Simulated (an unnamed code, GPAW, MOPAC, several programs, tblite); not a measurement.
## Many methods on one cell: PbSSe (Janus 1T monolayer)

A free-standing Janus 1T monolayer of PbSSe, relaxed with r2SCAN in the unnamed code, was computed with several methods. The sheet's in-plane cell has a = 3.894 Å, b = 3.894 Å (γ = 120.0°), and its outermost atoms lie 3.18 Å apart along the normal. Pb is surrounded by 3 S at 2.71 Å and 3 Se at 2.80 Å; S is surrounded by 3 Pb at 2.71 Å; Se is surrounded by 3 Pb at 2.80 Å. No spin polarisation. The prototype was imposed, so other structures may be more stable.

```
CELL_PARAMETERS angstrom
3.89399 0.00000 0.00000
-1.94699 3.37229 0.00000
0.00000 0.00000 30.13158
ATOMIC_POSITIONS crystal
Pb 0.00000 0.00000 0.30042
S 0.33333 0.66667 0.35051
Se 0.66667 0.33333 0.24514
```
Periodic in the plane only; c spans the vacuum.

Gaps and times are for a single point on this cell. Times are rough, from shared hosts (Arm Neoverse V2), and each method has its own mesh and cell size. PM6 (MOPAC): levels, charges or heat of formation failed a check of plausibility, so no values are given. PM6 (MOPAC), PM7 (MOPAC), GFN1-xTB (tblite), GFN2-xTB (tblite) treat a cluster of cells at its zone centre, which samples few k points: where these miss a band edge, the gap comes out too large for that reason alone. Gaps from k meshes are read at a limited set of points (mesh, symmetry points, PBE's band edges), so each method's own least gap may be somewhat smaller. xTB and the PM methods were fitted mostly to molecules, and can miss a solid's gap by electronvolts. Minimal bases can be far off for gaps. GLLB-SC's gap includes the derivative discontinuity. d marks a direct gap, i an indirect one (no mark: not told apart).

| method | kind | gap (eV) | atoms computed | processor time |
| --- | --- | --- | --- | --- |
| GFN1-xTB (tblite) | tight binding | 1.19 | 27 | – |
| PM7 (MOPAC) | semi-empirical | 5.32 | 27 | – |
| GFN2-xTB (tblite) | tight binding | 0.22 | 27 | – |
| PM6 (MOPAC) | semi-empirical | – | 27 | – |
| light PBE (260 eV and a coarse mesh) | light plane-wave | 0.28 i | 3 | 4.6 s |
| PBE/single zeta (GPAW) | small basis | 0.53 i | 3 | – |
| PBE | semilocal | 0.29 i | 3 | 20 s |
| r2SCAN | semilocal | 0.46 i | 3 | 53 s |
| GLLB-SC (GPAW) | model potential | 0.71 | 3 | – |

Against r2SCAN (0.46 eV) and with closed or daggered gaps left aside, the nearest gap at the points sampled is that of PBE/single zeta (GPAW) (+0.07 eV) and the farthest that of PM7 (MOPAC) (+4.86 eV). r2SCAN is only a yardstick of convenience: semilocal gaps usually lie below measured ones, which GLLB-SC and hybrids aim to mend.

Spin-orbit coupling is left out; in compounds of Pb, Bi, Tl or Hg it can lower a gap by up to about 1 eV, split its edges or invert the bands.
